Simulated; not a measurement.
# GdOs3 (AuCu3 type): the equilibrium volume, part 2 of 2

At what volume is GdOs3 (AuCu3 type) free of pressure? The start comes from a prototype table, not from a measured structure.

DFT PBE, scalar-relativistic, plane waves, PAW. Earlier steps stand in the parts before.

## (4) Next volume: 16.799 Å³/atom

input.yaml reads:

```yaml
crystal:
  lattice:
    - [4.0654842343, 0.0, 0.0]
    - [0.0, 4.0654842343, 0.0]
    - [0.0, 0.0, 4.0654842343]
  atoms:
    - { symbol: Gd, position: [0.0, 0.0, 0.0], spin: 7.47 }
    - { symbol: Os, position: [0.0, 0.5, 0.5] }
    - { symbol: Os, position: [0.5, 0.5, 0.0] }
    - { symbol: Os, position: [0.5, 0.0, 0.5] }
basis:
  ecutwfc: 420
  ecutrho_ratio: 4
kpoints:
  mp_grid: { grid: [8, 8, 8] }
hamiltonian:
  xc: pbe
scf:
  occupations: { method: gaussian, width: 0.05 }
output:
  forces: true
  stress: true
  eigenvalues: true
  populations: true
magnetization:
  spin_polarized: true
```

Started as:

```console
> dft run input.yaml --threads 2 --pin off --max-ram 2662MiB --backend cpu --events-out ev --progress --plain --runs-dir out
```

What it wrote:

```text
Warning: RAYON_NUM_THREADS=2 ignored (pool sized by the plan → 2); use --threads N
Gd: projections on atomic orbitals take those of the free atom [Kr 4d10] 4f7 5s2 5p6 5d1 6s2, of charge +0.00 (hamiltonian.pseudopotentials.projection_atoms); the dataset's partial waves leave at most 2.5e-4 of an orbital's norm unspanned inside its sphere
Engine: dft, aarch64-unknown-linux-gnu
Pseudopotentials: kind: paw
Pseudopotential: Gd, paw, valence charge 18, recommended cutoff 420 eV (normal), Gd.paw
Pseudopotential: Os, paw, valence charge 16, recommended cutoff 420 eV (normal), Os.paw
Functional definition: PBE
  parameter kappa = 0.804
  parameter beta = 0.06672455060314922
  exchange = pbe_x(kappa = kappa, mu = beta*pi^2/3)
  correlation = pbe_c(beta = beta)
Crystal: 4 atoms, lattice volume = 67.195 Å³
Basis set: ecut = 420 eV, 1357 PW (Γ), exchange–correlation on 60×60×60 points (8 copies of the dense FFT grid, shifted against one another)
Bands: 45, of which v1, the nominal top of the filled ones, is band 33 counted from 1 (32 counted from 0)
Symmetry: 48 space group operations
Space group: Pm-3m (ITA 221), of the structure as read, at distance tolerance 4.1e-5 Å
Magnetic group: BNS 221.92 (UNI 1594), of the structure as read, at distance tolerance 4.1e-5 Å
k-points: 35 of 512
Non-local potential: Gd, projectors of the file, l = 0: 3, l = 1: 2, l = 2: 2, l = 3: 3
Non-local potential: Os, projectors of the file, l = 0: 3, l = 1: 2, l = 2: 2, l = 3: 1
PAW form: soft (Blöchl's): semilocal exchange-correlation on the pseudo side does not see the compensation charge
PAW one-centre angular grid: Gd, 590 points (default); XC on 64 Gauss nodes
PAW one-centre angular grid: Os, 590 points (default); XC on 64 Gauss nodes
Initial density: superposition of atomic densities (chi_scale 0.1, normalization cell, long waves kept (reshape's long-wave potential 0.00 eV rms))
Starting moments: Σ|m| = 7.47 μB on 1 of 4 sites
Initial wavefunctions: pseudopotential atomic-orbital guess
Functional: x = pbe(κ = 0.804, μ = 0.2195149727645171), c = pbe(β = 0.06672455060314922)
SCF iter   1: F=—  HF=-43487.317910 eV  |F-HF|=—  |Δ(HF+E_count)|=         —  Δρ=6.04e-2 (↑6.04e-2 ↓5.57e-2)  dr2=1.75e1  dr2_m=5.99e-2  M=6.588 μB ∫|m|=7.223 μB  β_m=0.30  ethr=3.10e-3  ⟨swp⟩=5.8  Hψ=10180  notcnv=0  defer=16
Mixer restart at iter 1: flushing history
preconditioner: auto → Kerker (q_TF=auto, 2.720 Å⁻¹)  [metal: Δε(μ)=0.010 eV  Ē_g=8.360 eV  σ=0.050 eV  W_gap=0.12  n_scr=26 (ndim 8)  ℏωp=28.6 eV  f_vac=0.000  D(μ)=4.49/eV (n_scr^D=56)]
spin=Collinear: Kerker preconditioning applied to the charge; magnetization (m = ρ↑ − ρ↓) channel mixes plain (no charge-response kernel on spin).
SCF iter   2: F=—  HF=-43484.912661 eV  |F-HF|=—  |Δ(HF+E_count)|=    2.41e0  Δρ=3.42e-2 (↑3.42e-2 ↓3.33e-2)  dr2=5.55e0  dr2_m=3.75e-2  M=6.556 μB ∫|m|=7.208 μB  β_m=0.47  ethr=3.10e-3  ⟨swp⟩=2.9  Hψ=5526  notcnv=0  defer=239
SCF iter   3: F=—  HF=-43483.824078 eV  |F-HF|=—  |Δ(HF+E_count)|=    1.09e0  Δρ=1.15e-2 (↑8.97e-3 ↓1.15e-2)  dr2=2.40e-1  dr2_m=3.26e-2  M=6.387 μB ∫|m|=7.318 μB  β_m=0.50  ethr=3.10e-3  ⟨swp⟩=2.4  Hψ=5203  notcnv=0  defer=240
SCF iter   4: F=—  HF=-43483.839518 eV  |F-HF|=—  |Δ(HF+E_count)|=   1.54e-2  Δρ=9.66e-3 (↑3.73e-3 ↓9.66e-3)  dr2=6.39e-2  dr2_m=1.49e-2  M=6.245 μB ∫|m|=7.452 μB  β_m=0.75  ethr=3.64e-4  ⟨swp⟩=2.4  Hψ=4360  notcnv=0  defer=224
SCF iter   5: F=—  HF=-43483.949268 eV  |F-HF|=—  |Δ(HF+E_count)|=   1.10e-1  Δρ=3.67e-3 (↑1.66e-3 ↓3.67e-3)  dr2=2.05e-2  dr2_m=1.76e-3  M=6.039 μB ∫|m|=7.703 μB  β_m=0.87  ethr=9.69e-5  ⟨swp⟩=2.5  Hψ=5845  notcnv=0  defer=220
SCF iter   6: F=—  HF=-43483.956220 eV  |F-HF|=—  |Δ(HF+E_count)|=         —  Δρ=1.20e-3 (↑8.74e-4 ↓1.20e-3)  dr2=2.86e-3  dr2_m=3.83e-4  M=5.955 μB ∫|m|=7.815 μB  β_m=0.87  ethr=3.10e-5  ⟨swp⟩=2.0  Hψ=5233  notcnv=0  defer=220
Mixer restart at iter 6: flushing history
SCF iter   7: F=—  HF=-43483.955611 eV  |F-HF|=—  |Δ(HF+E_count)|=   6.09e-4  Δρ=6.93e-4 (↑6.93e-4 ↓3.79e-4)  dr2=3.05e-4  dr2_m=8.54e-5  M=5.944 μB ∫|m|=7.832 μB  β_m=0.94  ethr=4.33e-6  ⟨swp⟩=2.0  Hψ=5151  notcnv=0  defer=220
SCF iter   8: F=—  HF=-43483.956088 eV  |F-HF|=—  |Δ(HF+E_count)|=   4.77e-4  Δρ=3.82e-4 (↑3.82e-4 ↓2.03e-4)  dr2=6.22e-5  dr2_m=4.56e-5  M=5.934 μB ∫|m|=7.838 μB  β_m=0.78  ethr=4.62e-7  ⟨swp⟩=2.1  Hψ=5034  notcnv=0  defer=220
SCF iter   9: F=—  HF=-43483.955936 eV  |F-HF|=—  |Δ(HF+E_count)|=   1.52e-4  Δρ=1.99e-4 (↑1.61e-4 ↓1.99e-4)  dr2=7.94e-5  dr2_m=2.49e-6  M=5.934 μB ∫|m|=7.841 μB  β_m=0.89  ethr=9.42e-8  ⟨swp⟩=2.0  Hψ=4999  notcnv=0  defer=220
SCF iter  10: F=—  HF=-43483.955975 eV  |F-HF|=—  |Δ(HF+E_count)|=   3.96e-5  Δρ=4.47e-5 (↑3.28e-5 ↓4.47e-5)  dr2=1.08e-6  dr2_m=7.30e-7  M=5.932 μB ∫|m|=7.841 μB  β_m=0.94  ethr=9.42e-8  ⟨swp⟩=2.0  Hψ=4590  notcnv=0  defer=220
SCF iter  11: F=—  HF=-43483.955975 eV  |F-HF|=—  |Δ(HF+E_count)|=   1.02e-7  Δρ=1.34e-5 (↑7.17e-6 ↓1.34e-5)  dr2=9.58e-8  dr2_m=4.99e-8  M=5.932 μB ∫|m|=7.841 μB  β_m=0.97  ethr=1.64e-9  ⟨swp⟩=2.0  Hψ=4747  notcnv=0  defer=220
SCF iter  12: F=-43483.955975 eV  HF=-43483.955975 eV  |F-HF|=2.31e-8  |Δ(HF+E_count)|=   1.62e-8  Δρ=2.70e-6 (↑2.19e-6 ↓2.70e-6)  dr2=2.30e-8  dr2_m=4.56e-10  M=5.932 μB ∫|m|=7.841 μB  ethr=1.45e-10  ⟨swp⟩=9.3  Hψ=13891  notcnv=0
SCF 1 converged in 12 iterations: F = -43483.955975 eV  dr2 = 2.30e-8
SCF converged after 12 iterations
Magnetization: 5.9316 μB (35.9658 up, 30.0342 down)
Absolute magnetization: 7.8415 μB (∫|ρ↑−ρ↓|, with the PAW one-centre terms)
Spin contamination: 0.8928 ħ² per cell (⟨S²⟩ above its minimum at these occupations)
Per-site moments (μB) at R_I (Å): [(6.804675992817706, 1.1858267317382183), (-0.30675655444273775, 1.1858267317382183), (-0.30675655444273875, 1.1858267317382183), (-0.3067565544427375, 1.1858267317382183)]
Free energy (F): -43483.955975 eV
Harris-Foulkes:  -43483.955975 eV  (|F-HF|=2.31e-8)
Internal energy: -43483.948574 eV  (E = F + TS)
E sigma→0 (E₀):  -43483.952275 eV
Entropy (-TS):   -0.007401 eV (-1.850 meV/atom)
Fermi energy:    21.428078 eV
--- Per-component energies (eV) ---
  E_band       = -197.838698
  E_kinetic    = 2101.162277
  E_local      = -4243.243596  (includes V_loc(G=0)·N_el)
  E_nonlocal   = 278.992228
  E_hartree    = 1752.012718
  E_xc         = -1035.949727
  E_vxc        = -1108.353484  (∫ρ·V_xc dr)
  E_paw        = -33482.674871  (= ΣΔE_a)
  E_vpaw       = -730.420537  (= ΣTr[D̂ρ^β])
  E_aug_tail   = -0.000141  (compensation charges beyond the density's cutoff)
  E_ewald      = -8854.247462
  E_smearing   = -0.007401  (= −TS)
  E_closure    = -0.000000  (closes the sum)
  Σ components = -43483.955975   (vs F -43483.955975, Δ=0.00e0)
--- Forces (eV/Å), atoms counted from 1 ---
  atom   1  Gd    -0.00000000     0.00000000     0.00000000
  atom   2  Os     0.00000000     0.00000000     0.00000000
  atom   3  Os     0.00000000    -0.00000000     0.00000000
  atom   4  Os     0.00000000    -0.00000000     0.00000000
  max |Σ_I F_I| component: 7.52e-29 eV/Å
--- Stress (GPa, compression-positive) ---
       -0.028490       0.000000       0.000000
        0.000000      -0.028490       0.000000
        0.000000       0.000000      -0.028490
  P = ⅓ Tr σ = -0.0285 GPa (-0.285 kbar)
--- Band table (eV; the first three rows and the last of 70) ---
  k-point 0 ↑: bands = ["-64.0527", "-64.0090", "-64.0090", "-23.6822", "-23.6822", "-23.6822", "-23.3533", "-23.3533", "-23.3533", "-23.2711", "-23.2711", "-23.2711", "-21.6377", "0.7681", "0.7681", "0.7681", "13.2633", "16.1309", "16.1309", "16.4417", "16.8224", "16.8224", "16.8224", "18.7537", "18.7602", "18.7602", "18.7602", "18.7777", "18.7777", "18.7777", "20.3012", "20.3012", "20.3012", "22.4563", "22.4563", "23.7757", "24.2867", "24.2867", "24.2867", "25.1227", "25.1227", "25.1227", "27.3254", "27.3254", "29.8228"]
  k-point 1 ↑: bands = ["-64.0512", "-64.0105", "-64.0090", "-23.6744", "-23.6744", "-23.6707", "-23.3559", "-23.3559", "-23.3541", "-23.2908", "-23.2764", "-23.2764", "-21.6289", "0.7250", "0.7608", "0.7608", "13.4925", "16.2729", "16.3058", "16.5884", "16.8956", "16.9758", "16.9758", "18.7573", "18.7593", "18.7593", "18.7611", "18.7646", "18.7646", "18.7676", "20.1601", "20.4377", "20.4377", "22.2614", "22.4910", "23.2093", "23.2093", "23.5421", "24.0799", "24.2875", "25.8106", "25.8106", "27.1879", "27.5756", "29.5498"]
  k-point 2 ↑: bands = ["-64.0471", "-64.0146", "-64.0090", "-23.6540", "-23.6540", "-23.6371", "-23.3647", "-23.3647", "-23.3560", "-23.3441", "-23.2884", "-23.2884", "-21.6080", "0.6230", "0.7432", "0.7432", "14.1367", "16.5850", "16.7988", "17.0056", "17.0973", "17.4210", "17.4210", "18.7270", "18.7270", "18.7347", "18.7650", "18.7724", "18.7737", "18.7737", "19.7925", "20.7851", "20.7851", "21.7336", "21.8322", "21.8322", "22.3599", "22.5179", "22.9305", "24.2894", "25.6779", "25.6779", "26.8217", "27.2866", "29.6207"]
  k-point 34 ↓: bands = ["-64.1795", "-64.1795", "-64.1795", "-24.0538", "-23.7708", "-23.7708", "-23.7708", "-23.5570", "-23.5570", "-23.4269", "-23.4269", "-23.4269", "-18.6477", "2.7458", "2.7458", "2.7458", "15.7141", "15.7141", "15.7141", "17.2293", "19.2146", "19.2146", "19.2146", "19.9722", "19.9722", "19.9722", "20.7744", "20.7744", "21.1944", "23.4689", "23.4689", "23.4689", "23.5974", "23.5974", "23.5974", "23.8202", "23.8202", "23.8202", "24.0893", "24.3868", "24.3868", "24.3868", "26.2671", "26.2671", "26.2671"]
--- Löwdin populations: 4 sites ---
  site symbol       q [e]    m [muB]
     0     Gd     18.4802     6.9476
     1     Os     15.7111    -0.3396
     2     Os     15.7111    -0.3396
     3     Os     15.7111    -0.3396
  spilling = 0.005857 (of n_electrons = 66.000000)
```

Wall time 12 s (2 threads of Arm Neoverse V1, shared host); peak memory 0.52 GiB.

Result: volume 16.799 Å³/atom, pressure -0.03 GPa, metallic, spin moments in the atoms' spheres Gd 6.80; Os -0.31 μB.

## (5) The way to zero pressure

| step | level | mesh | relaxed | volume (Å³/atom) | pressure (GPa) |
| --- | --- | --- | --- | --- | --- |
| 2 | PBE | 8×8×8 | nothing | 17.885 | -11.64 |
| 3 | PBE | 8×8×8 | nothing | 16.498 | 4.01 |
| 4 | PBE | 8×8×8 | nothing | 16.799 | -0.03 |

The cell before and after:

| cell as typed | before | after | change |
| --- | --- | --- | --- |
| a (Å) | 4.151 | 4.065 | -2.1 % |
| b (Å) | 4.151 | 4.065 | -2.1 % |
| c (Å) | 4.151 | 4.065 | -2.1 % |
| volume (Å³/atom) | 17.885 | 16.799 | -6.1 % |
| shortest distance (Å) | 2.935 | 2.875 | -2.1 % |
| space group | Pm-3m | Pm-3m | same |

## (6) Outcome

This closing draws on all 2 parts. Changes of volume or cell count from the first structure of part 1.

| quantity | value |
| --- | --- |
| volume | 16.799 Å³/atom |
| pressure | -0.03 GPa |
| conventional cell | a = 4.065 Å, b = 4.065 Å, c = 4.065 Å, α = 90.00°, β = 90.00°, γ = 90.00° |
| gap on the mesh | none (metal) |
| spin moments in spheres | Gd 6.80; Os -0.31 μB |

**Reading.** From the first run shown, the volume went from 17.89 to 16.80 Å³/atom (-6.1 %) in 3 runs, where the pressure is zero within 0.03 GPa. Spin–orbit coupling is left out, though the cell holds Os; in elements this heavy it can shift levels and gaps by tenths of an eV. No U acts on the 4f shell, so its levels can lie too near the Fermi level.
